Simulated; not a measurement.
# [InMeH3]- (CH₆In−): geometry optimisation

The task: find the minimum of [InMeH3]- (CH₆In−) nearest to the start.

Computed with an electronic-structure code. Level: RKS r2SCAN0-D4/def2-SVPD.

### Step 1. Where the work starts

8 atoms, charge -1, spin multiplicity 1.

Atoms are counted from 1 here; the program's logs count them from 0.

Bond lengths: In1–C2 2.255 Å, In1–H6 1.804 Å, In1–H7 1.804 Å, In1–H8 1.804 Å, C2–H3 1.111 Å, C2–H4 1.111 Å, C2–H5 1.111 Å. Angles: C2–In1–H6 109.0°, C2–In1–H7 109.0°, C2–In1–H8 109.0°, H6–In1–H7 109.9°, H6–In1–H8 109.9°, H7–In1–H8 109.9°, In1–C2–H3 111.2°, In1–C2–H4 111.2°, In1–C2–H5 111.2°, H3–C2–H4 107.7°, H3–C2–H5 107.7°, H4–C2–H5 107.7°.

Coordinates:

```xyz
8
CH6In
In   -0.0015    0.0036   -1.0578
C     0.0017   -0.0041    1.1975
H    -1.0323    0.0396    1.6013
H     0.5586    0.8680    1.6018
H     0.4805   -0.9239    1.5959
H     1.7028   -0.0228   -1.6487
H    -0.8303    1.4965   -1.6400
H    -0.8795   -1.4569   -1.6500
```

### Step 2. Relaxation

Input file input.yaml:

```yaml
crystal:
  periodic: [false, false, false]
  atoms:
    - { symbol: In, position_ang: [-0.001516, 0.003588, -1.057777] }
    - { symbol: C, position_ang: [0.00171, -0.004077, 1.197538] }
    - { symbol: H, position_ang: [-1.032251, 0.039649, 1.60129] }
    - { symbol: H, position_ang: [0.558614, 0.867951, 1.601793] }
    - { symbol: H, position_ang: [0.480503, -0.923917, 1.595858] }
    - { symbol: H, position_ang: [1.702773, -0.022791, -1.648731] }
    - { symbol: H, position_ang: [-0.830282, 1.496469, -1.640013] }
    - { symbol: H, position_ang: [-0.879541, -1.456861, -1.649958] }
total_charge: -1
basis:
  gaussian: { orbitals: def2-SVPD }
hamiltonian:
  xc: { name: r2SCAN0 }
  dispersion: d4
output:
  forces: true
relax:
  f_tol: 0.003
  max_steps: 120
```

The run is started by

```
$ dft run input.yaml --threads 1 --pin off --max-ram 2560MiB --backend cpu --events-out ev --progress --plain --runs-dir out
```

Output, cut to the lines that bear on the results:

```text
Warning: RAYON_NUM_THREADS=1 ignored (pool sized by the plan → 1); use --threads N
[...]
Functional definition: r2SCAN0
[...]
1177 factors; integrals over basis functions are off by at most 1.9e-4 eV
[...]
mean field -6307.94801533 eV, -231.8128138826 hartree, gradient 6.4e-5 eV, S^2 0.000000; 0 other end points of the search recorded, 0 dependent functions left out
[...]
reference -6307.94802929 eV, -231.8128143957 hartree; 17, 17 occupied and 83, 83 virtual orbitals, 1177 factors
relax step   1: F+E_penalty+E_count = -6307.99129211 eV  Δ(F+E_penalty+E_count) = +0.000e0 eV  max|allowed force component| = 3.656e-1 eV/Å  Δτ_max = 0.0000 Å  (22 SCF iters, accepted)
[...]
relax step   4: F+E_penalty+E_count = -6308.00673061 eV  Δ(F+E_penalty+E_count) = +4.382e-5 eV  max|allowed force component| = 5.027e-2 eV/Å  Δτ_max = 0.0046 Å  (22 SCF iters, rejected (line search))
[...]
relax step   5: F+E_penalty+E_count = -6308.00684489 eV  Δ(F+E_penalty+E_count) = -7.046e-5 eV  max|allowed force component| = 1.265e-3 eV/Å  Δτ_max = 0.0022 Å  (18 SCF iters, accepted)
1177 factors; integrals over basis functions are off by at most 1.9e-4 eV
mean field -6307.96334313 eV, -231.8133771687 hartree, gradient 7.3e-5 eV, S^2 0.000000; 1 other end points of the search recorded, 0 dependent functions left out
[...]
reference -6307.96335693 eV, -231.8133776761 hartree; 17, 17 occupied and 83, 83 virtual orbitals, 1177 factors
Total energy: -6308.00685870 eV, -231.8149763366 hartree
Atom 0 at    -0.001476     0.003603    -1.045377 Å, force    -0.000009    -0.000418     0.001265 eV/Å
Atom 1 at     0.001695    -0.004076     1.184304 Å, force     0.000017     0.000369     0.000910 eV/Å
Atom 2 at    -1.020576     0.032322     1.586206 Å, force    -0.000389    -0.000573    -0.000578 eV/Å
Atom 3 at     0.546347     0.861534     1.586748 Å, force    -0.000342     0.000634    -0.000320 eV/Å
Atom 4 at     0.480997    -0.910060     1.580984 Å, force     0.000726    -0.000037    -0.000836 eV/Å
Atom 5 at     1.683882    -0.026713    -1.633495 Å, force     0.000554    -0.000309    -0.000147 eV/Å
Atom 6 at    -0.817492     1.481989    -1.624812 Å, force     0.000110     0.000647    -0.000005 eV/Å
Atom 7 at    -0.873367    -1.438587    -1.634558 Å, force    -0.000667    -0.000314    -0.000288 eV/Å
Dipole moment:     0.000399    -0.000828     0.266864 e Å
```

Run time: 19 s. Hardware: 1 thread of Intel Xeon 6975P-C (Granite Rapids), shared host; peak memory 0.23 GiB.

Energy and force along the way:

```
step  energy from step 1 (eV)  largest force component (eV/Å)
   1                   0.0000                          0.3656
   2                  -0.0117                          0.1959
   3                  -0.0155                          0.0356
   4                  -0.0154                          0.0503
   5                  -0.0156                          0.0013
```

Bonds that changed most:

```
  bond  before (Å)  after (Å)  change (Å)
In1–C2       2.255      2.230      -0.026
In1–H7       1.804      1.785      -0.019
In1–H6       1.804      1.785      -0.019
In1–H8       1.804      1.785      -0.019
 C2–H5       1.111      1.099      -0.012
 C2–H3       1.111      1.099      -0.012
 C2–H4       1.111      1.099      -0.012
```

### Step 3. Results

```
             quantity      value
        energy gained  0.0156 eV
root mean square move    0.021 Å
```

What this shows: Bond lengths: In1–C2 2.230 Å, In1–H6 1.785 Å, In1–H7 1.785 Å, In1–H8 1.785 Å, C2–H3 1.099 Å, C2–H4 1.099 Å, C2–H5 1.099 Å. Angles: C2–In1–H6 109.1°, C2–In1–H7 109.2°, C2–In1–H8 109.1°, H6–In1–H7 109.8°, H6–In1–H8 109.8°, H7–In1–H8 109.8°, In1–C2–H3 111.4°, In1–C2–H4 111.4°, In1–C2–H5 111.4°, H3–C2–H4 107.5°, H3–C2–H5 107.5°, H4–C2–H5 107.5°. No frequencies were computed here.
